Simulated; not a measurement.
# MgAs2C: how the settings move a single-point run

Aim: see which settings change the result for MgAs2C, by how much, and at what cost. The cell is built on a prototype (ordering on zincblende) and needn't be the phase found in nature.

Computed with an electronic-structure code (reference: DFT, HSE06, plane waves, PAW, unless a step's input says otherwise).

### 1 The starting structure

Symmetry: P-4m2, No. 115, tetragonal system. Conventional cell: a = 3.051 Å, b = 3.051 Å, c = 7.832 Å, α = 90.00°, β = 90.00°, γ = 90.00°. Mg (site symmetry -4m2) has 4 Mg at 3.05 Å and 4 As at 3.05 Å as nearest neighbours. As (site symmetry 2mm) has 2 C at 1.99 Å as nearest neighbours. C (site symmetry -4m2) has 4 As at 1.99 Å as nearest neighbours.

As a file:

```xyz
4
Lattice="3.0515 0.0000 0.0000 0.0000 3.0515 0.0000 0.0000 0.0000 7.8322" Properties=species:S:1:pos:R:3 pbc="T T T"
Mg    0.0000    0.0000    0.0000
As    0.0000    1.5257    2.6453
C     1.5257    1.5257    3.9161
As    1.5257    0.0000    5.1869
```

### 2 The reference run

File input.yaml:

```yaml
crystal:
  lattice:
    - [3.0514594815, 0.0, 0.0]
    - [0.0, 3.0514594815, 0.0]
    - [0.0, 0.0, 7.8321633408]
  atoms:
    - { symbol: Mg, position: [0.0, 0.0, 0.0] }
    - { symbol: As, position: [0.0, 0.5, 0.337746664] }
    - { symbol: C, position: [0.5, 0.5, 0.5] }
    - { symbol: As, position: [0.5, 0.0, 0.662253336] }
kpoints:
  mp_grid: { grid: [4, 4, 2] }
hamiltonian:
  xc: hse06
scf:
  occupations: { method: fermi_dirac, width: 0.02 }
  n_extra_bands: 5
output:
  forces: true
  stress: true
  eigenvalues: true
```

The run is started by

```sh
dft run input.yaml --threads 4 --pin off --max-ram 3686MiB --backend cpu --events-out ev --progress --plain --runs-dir out
```

Log, cut to the lines that bear on the results:

```text
Warning: output.stress: scf.convergence.dr2_threshold = 1e-7 eV (the SCF's general default) is looser than the 4e-10 eV advised for a printed stress (1e-10 eV for each atom of the cell: 4). What an SCF threshold leaves in a stress goes as its square root, and in the free energy as the [...]
Warning: output.stress: scf.exx.energy_threshold = 1e-6 eV is looser than the 4e-8 eV advised for a stress under a hybrid functional (1e-8 eV for each atom of the cell: 4). Every SCF of the exchange loop can meet its threshold on dr2 while the loop round them stops early: no threshold on [...]
Warning: RAYON_NUM_THREADS=4 ignored (pool sized by the plan → 4); use --threads N
scf.n_extra_bands = 5 over 22 filled bands (N_el = 44.0): the run solves 27 bands
[...]
Pseudopotentials: kind: paw
Pseudopotential: Mg, paw, valence charge 10, recommended cutoff 420 eV (normal), Mg.paw
Pseudopotential: As, paw, valence charge 15, recommended cutoff 420 eV (normal), As.paw
Pseudopotential: C, paw, valence charge 4, recommended cutoff 420 eV (normal), C.paw
Functional definition: HSE06
[...]
Crystal: 4 atoms, lattice volume = 72.928 Å³
Basis set: ecut = 420 eV, 1419 PW (Γ), exchange–correlation on 48×48×108 points (8 copies of the dense FFT grid, shifted against one another)
Bands: 27, of which v1, the nominal top of the filled ones, is band 22 counted from 1 (21 counted from 0)
Symmetry: 8 space group operations
Space group: P-4m2 (ITA 115), of the structure as read, at distance tolerance 4.2e-5 Å
k-points: 12 of 32
[...]
SCF iter   1: F=—  HF=-11884.866447 eV  |F-HF|=—  |Δ(HF+E_count)|=         —  Δρ=7.15e-3  dr2=7.49e-2  ethr=1.77e-3  ⟨swp⟩=7.0  Hψ=1274  notcnv=0
[...]
Frozen-core exchange: fock
[...]
SCF 2 stopped early in 12 iterations: F = -11887.243590 eV  dr2 = 1.64e-6
[...]
hybrid outer 1: dexx = +2.130e-2 eV, tail = 1.42e-4 eV
[...]
Frozen-core exchange: fock
[...]
SCF iter   7: F=-11887.243981 eV  HF=-11887.243981 eV  |F-HF|=1.82e-11  |Δ(HF+E_count)|=   2.03e-9  Δρ=4.15e-7  dr2=1.24e-10  ethr=2.64e-12  ⟨swp⟩=4.1  Hψ=820  notcnv=0
[...]
hybrid outer 2: dexx = +7.270e-7 eV, tail = 4.43e-8 eV, Δε = 3.58e-3 eV (about 1.61e-4 eV left of the loop's levels), ΔF = 1.57e-3 eV/Å (tail 8.60e-4)
hybrid SCF converged: 2 outer / 19 inner (+11 warm-up), last move |dexx| = 7.27e-7 eV, tail = 4.43e-8 eV
Stability not checked: this state was not tested for a lower state beside it, because the functional holds exact exchange (a hybrid, or Hartree-Fock), whose exchange loop this test does not read (fock_operator; see scf.lower_state_search)
Free energy (F): -11887.243981 eV
Frozen-core exchange: fock
[...]
E sigma→0 (E₀):  -11887.243545 eV
Entropy (-TS):   -0.000872 eV (-0.218 meV/atom)
Fermi energy:    8.910268 eV
[...]
--- Forces (eV/Å), atoms counted from 1 ---
  atom   1  Mg     0.00000000     0.00000000     0.00000000
  atom   2  As     0.00000000     0.00000000     0.44775046
  atom   3  C     -0.00000000     0.00000000     0.00000000
  atom   4  As    -0.00000000     0.00000000    -0.44775046
[...]
--- Stress (GPa, compression-positive) ---
        0.664034       0.000000      -0.000000
        0.000000       0.664034       0.000000
       -0.000000       0.000000      -9.341967
  P = ⅓ Tr σ = -2.6713 GPa (-26.713 kbar)
--- Band table (eV; the first three rows and the last of 12) ---
  k-point 0: bands = ["-73.2172", "-38.1018", "-38.0886", "-38.0886", "-30.8364", "-30.8361", "-30.8244", "-30.8244", "-30.7641", "-30.7620", "-30.7458", "-30.7434", "-30.7245", "-30.7245", "-9.4514", "-5.0857", "-0.1542", "5.0159", "5.1013", "5.1013", "5.6710", "11.7932", "12.2292", [...]
[...]
```

It took 20 s on 4 threads of Arm Neoverse N1, shared host; peak memory 0.94 GiB.

### 3 Changed: xc hf

Edit input.yaml of step 2 so:

```diff
@@ -13,3 +13,3 @@
 hamiltonian:
-  xc: hse06
+  xc: hf
 scf:
```

The run is started by

```sh
dft run input.yaml --threads 4 --pin off --max-ram 3686MiB --backend cpu --events-out ev --progress --plain --runs-dir out
```

Log, cut to the lines that bear on the results:

```text
Warning: output.stress: scf.convergence.dr2_threshold = 1e-7 eV (the SCF's general default) is looser than the 4e-10 eV advised for a printed stress (1e-10 eV for each atom of the cell: 4). What an SCF threshold leaves in a stress goes as its square root, and in the free energy as the [...]
Warning: output.stress: scf.exx.energy_threshold = 1e-6 eV is looser than the 4e-8 eV advised for a stress under a hybrid functional (1e-8 eV for each atom of the cell: 4). Every SCF of the exchange loop can meet its threshold on dr2 while the loop round them stops early: no threshold on [...]
Warning: RAYON_NUM_THREADS=4 ignored (pool sized by the plan → 4); use --threads N
scf.n_extra_bands = 5 over 22 filled bands (N_el = 44.0): the run solves 27 bands
[...]
[... 4 set-up lines as earlier in the session ...]
Functional definition: HF
[...]
Crystal: 4 atoms, lattice volume = 72.928 Å³
Basis set: ecut = 420 eV, 1419 PW (Γ)
[...]
hybrid outer 7: dexx = +2.808e-9 eV, tail = 8.57e-10 eV, Δε = 6.90e-5 eV (about 2.80e-5 eV left of the loop's levels), ΔF = 1.35e-4 eV/Å (tail 9.01e-5)
hybrid SCF converged: 7 outer / 60 inner (+10 warm-up), last move |dexx| = 2.81e-9 eV, tail = 8.57e-10 eV
Stability not checked: this state was not tested for a lower state beside it, because the functional holds exact exchange (a hybrid, or Hartree-Fock), whose exchange loop this test does not read (fock_operator; see scf.lower_state_search)
Free energy (F): -11789.096058 eV
Frozen-core exchange: fock
[...]
E sigma→0 (E₀):  -11789.094325 eV
Entropy (-TS):   -0.003466 eV (-0.866 meV/atom)
Fermi energy:    10.682005 eV
[...]
--- Forces (eV/Å), atoms counted from 1 ---
  atom   1  Mg    -0.00000000     0.00000000     0.00000000
  atom   2  As     0.00000000     0.00000000     1.02204382
  atom   3  C     -0.00000000     0.00000000     0.00000000
  atom   4  As     0.00000000     0.00000000    -1.02204382
[...]
--- Stress (GPa, compression-positive) ---
        4.783063       0.000000       0.000000
        0.000000       4.783063       0.000000
        0.000000       0.000000      -9.182133
  P = ⅓ Tr σ = 0.1280 GPa (1.280 kbar)
--- Band table (eV; the first three rows and the last of 12) ---
[... band rows left out ...]
[...]
```

Wall time 37 s (4 threads of Arm Neoverse N1, shared host); peak memory 0.96 GiB.

A change of functional puts the total energy on another scale; the pressure goes from -2.7 to 0.1 GPa and the largest force goes from 0.45 to 1.02 eV/Å. At this fixed cell a higher pressure means that this functional prefers a larger volume than the reference. Cost: 70 SCF cycles against 30, 37 s against 20 s.

### 4 Variant: exchange pbe, correlation pbe, coeff 0.05, omega 0.2078

Edit input.yaml of step 2 so:

```diff
@@ -13,3 +13,6 @@
 hamiltonian:
-  xc: hse06
+  xc:
+    exchange: pbe
+    correlation: pbe
+    exx: { coeff: 0.05, omega: 0.2078 }
 scf:
```

The run is started by

```sh
dft run input.yaml --threads 4 --pin off --max-ram 3686MiB --backend cpu --events-out ev --progress --plain --runs-dir out
```

Log, cut to the lines that bear on the results:

```text
Warning: output.stress: scf.convergence.dr2_threshold = 1e-7 eV (the SCF's general default) is looser than the 4e-10 eV advised for a printed stress (1e-10 eV for each atom of the cell: 4). What an SCF threshold leaves in a stress goes as its square root, and in the free energy as the [...]
Warning: output.stress: scf.exx.energy_threshold = 1e-6 eV is looser than the 4e-8 eV advised for a stress under a hybrid functional (1e-8 eV for each atom of the cell: 4). Every SCF of the exchange loop can meet its threshold on dr2 while the loop round them stops early: no threshold on [...]
Warning: RAYON_NUM_THREADS=4 ignored (pool sized by the plan → 4); use --threads N
scf.n_extra_bands = 5 over 22 filled bands (N_el = 44.0): the run solves 27 bands
[...]
[... 4 set-up lines as earlier in the session ...]
Functional definition: unnamed
[...]
Crystal: 4 atoms, lattice volume = 72.928 Å³
[...]
hybrid outer 2: dexx = +1.392e-9 eV, tail = 1.48e-9 eV, Δε = 8.63e-5 eV (about 1.01e-5 eV left of the loop's levels), ΔF = 1.52e-4 eV/Å (tail 2.39e-4)
hybrid SCF converged: 2 outer / 14 inner (+11 warm-up), last move |dexx| = 1.39e-9 eV, tail = 1.48e-9 eV
Stability not checked: this state was not tested for a lower state beside it, because the functional holds exact exchange (a hybrid, or Hartree-Fock), whose exchange loop this test does not read (fock_operator; see scf.lower_state_search)
Free energy (F): -11885.310981 eV
Frozen-core exchange: fock
[...]
E sigma→0 (E₀):  -11885.307862 eV
Entropy (-TS):   -0.006237 eV (-1.559 meV/atom)
Fermi energy:    8.925119 eV
[...]
--- Forces (eV/Å), atoms counted from 1 ---
  atom   1  Mg    -0.00000000     0.00000000     0.00000000
  atom   2  As    -0.00000000     0.00000000     0.23717450
  atom   3  C      0.00000000     0.00000000     0.00000000
  atom   4  As     0.00000000     0.00000000    -0.23717450
[...]
--- Stress (GPa, compression-positive) ---
        2.903564       0.000000      -0.000000
        0.000000       2.903564       0.000000
       -0.000000       0.000000      -5.186784
  P = ⅓ Tr σ = 0.2068 GPa (2.068 kbar)
--- Band table (eV; the first three rows and the last of 12) ---
[... band rows left out ...]
[...]
```

Run time: 17 s. Hardware: 4 threads of Arm Neoverse N1, shared host; peak memory 0.92 GiB.

A change of functional puts the total energy on another scale; the pressure goes from -2.7 to 0.2 GPa and the largest force goes from 0.45 to 0.24 eV/Å. At this fixed cell a higher pressure means that this functional prefers a larger volume than the reference.

### 5 Variant: ecutwfc 250

Edit input.yaml of step 2 so:

```diff
@@ -21 +21,3 @@
   eigenvalues: true
+basis:
+  ecutwfc: 250
```

The run is started by

```sh
dft run input.yaml --threads 4 --pin off --max-ram 3686MiB --backend cpu --events-out ev --progress --plain --runs-dir out
```

Log, cut to the lines that bear on the results:

```text
Warning: basis.ecutwfc = 250 eV is below the records' recommended 420 eV, and the density's cutoff is lower with it unless basis.ecutrho_ratio is high enough to keep the records' density cutoff: compare with a run at a higher cutoff
Warning: output.stress: scf.convergence.dr2_threshold = 1e-7 eV (the SCF's general default) is looser than the 4e-10 eV advised for a printed stress (1e-10 eV for each atom of the cell: 4). What an SCF threshold leaves in a stress goes as its square root, and in the free energy as the [...]
Warning: output.stress: scf.exx.energy_threshold = 1e-6 eV is looser than the 4e-8 eV advised for a stress under a hybrid functional (1e-8 eV for each atom of the cell: 4). Every SCF of the exchange loop can meet its threshold on dr2 while the loop round them stops early: no threshold on [...]
Warning: RAYON_NUM_THREADS=4 ignored (pool sized by the plan → 4); use --threads N
scf.n_extra_bands = 5 over 22 filled bands (N_el = 44.0): the run solves 27 bands
[...]
[... 4 set-up lines as earlier in the session ...]
[...]
hybrid outer 1: dexx = +2.028e-2 eV, tail = 1.71e-4 eV
[...]
Frozen-core exchange: fock
[...]
SCF iter   7: F=-11885.276138 eV  HF=-11885.276138 eV  |F-HF|=1.46e-11  |Δ(HF+E_count)|=  3.02e-10  Δρ=2.00e-7  dr2=2.60e-11  ethr=1.69e-12  ⟨swp⟩=3.6  Hψ=844  notcnv=0
[...]
hybrid outer 2: dexx = +1.405e-6 eV, tail = 4.33e-8 eV, Δε = 2.82e-3 eV (about 9.57e-5 eV left of the loop's levels), ΔF = 5.64e-3 eV/Å (tail 8.54e-4)
hybrid SCF converged: 2 outer / 19 inner (+9 warm-up), last move |dexx| = 1.41e-6 eV, tail = 4.33e-8 eV
Stability not checked: this state was not tested for a lower state beside it, because the functional holds exact exchange (a hybrid, or Hartree-Fock), whose exchange loop this test does not read (fock_operator; see scf.lower_state_search)
Free energy (F): -11885.276138 eV
Frozen-core exchange: fock
[...]
E sigma→0 (E₀):  -11885.275734 eV
Entropy (-TS):   -0.000808 eV (-0.202 meV/atom)
Fermi energy:    8.907671 eV
[...]
--- Forces (eV/Å), atoms counted from 1 ---
  atom   1  Mg     0.00000000     0.00000000     0.00000000
  atom   2  As     0.00000000     0.00000000     0.26965198
  atom   3  C     -0.00000000     0.00000000     0.00000000
  atom   4  As     0.00000000     0.00000000    -0.26965198
[...]
--- Stress (GPa, compression-positive) ---
        1.314335       0.000000       0.000000
        0.000000       1.314335       0.000000
        0.000000       0.000000      -8.171341
  P = ⅓ Tr σ = -1.8476 GPa (-18.476 kbar)
--- Band table (eV; the first three rows and the last of 12) ---
[... band rows left out ...]
[...]
```

It took 11 s on 4 threads of Arm Neoverse N1, shared host; peak memory 0.56 GiB.

Changing the cutoff moves the energy by +492.0 meV/atom, and the pressure goes from -2.7 to -1.8 GPa and the largest force goes from 0.45 to 0.27 eV/Å. The lower cutoff gives the higher energy: the smaller basis describes the state less well. The log warns that the cutoff is under what these potentials recommend, so the shift is basis error. Cost: 28 SCF cycles against 30, 11 s against 20 s.

### 6 All runs together

```csv
run,ending,energy change,pressure (GPa),gap (eV),force (eV/Å),cycles,time
reference,converged,0,-2.7,0.00,0.45,30,20 s
1: xc hf,converged,not comparable,0.1,0.00,1.02,70,37 s
"2: exchange pbe, correlation pbe, coeff 0.05, omega 0.2078",converged,not comparable,0.2,0.00,0.24,25,17 s
3: ecutwfc 250,converged,+492.0 meV/atom,-1.8,0.00,0.27,28,11 s
```

Residual by cycle in the longest SCF loop of each run; runs are numbered as in the table. The quantity is the density residual dr2, in eV.

```csv
cycle,reference,run 1,run 2,run 3
1,0.0403,4.0e-4,0.076,0.0371
2,0.0209,2.1e-4,0.0237,0.0206
4,0.00347,2.0e-4,1.7e-4,0.00288
5,0.00203,2.0e-4,1.4e-5,0.00211
6,0.00192,2.0e-4,8.6e-6,0.00182
8,4.9e-4,4.0e-5,3.8e-7,3.9e-4
9,1.7e-4,3.9e-5,4.9e-8,1.3e-4
11,1.8e-5,1.6e-5,7.3e-11,1.2e-5
12,1.6e-6,1.2e-5,-,9.5e-7
13,-,1.2e-5,-,-
15,-,2.3e-6,-,-
16,-,3.1e-7,-,-
```

What this shows: «ecutwfc 250» moves the energy by +492.0 meV/atom. Run 3 ran under the cutoff that the potentials recommend, as the log warns, so basis error is mixed into its values, and swamps them where the cutoff is far short. Of the variants the dearest is «xc hf» (37 s), the cheapest «ecutwfc 250» (11 s), on a shared host.
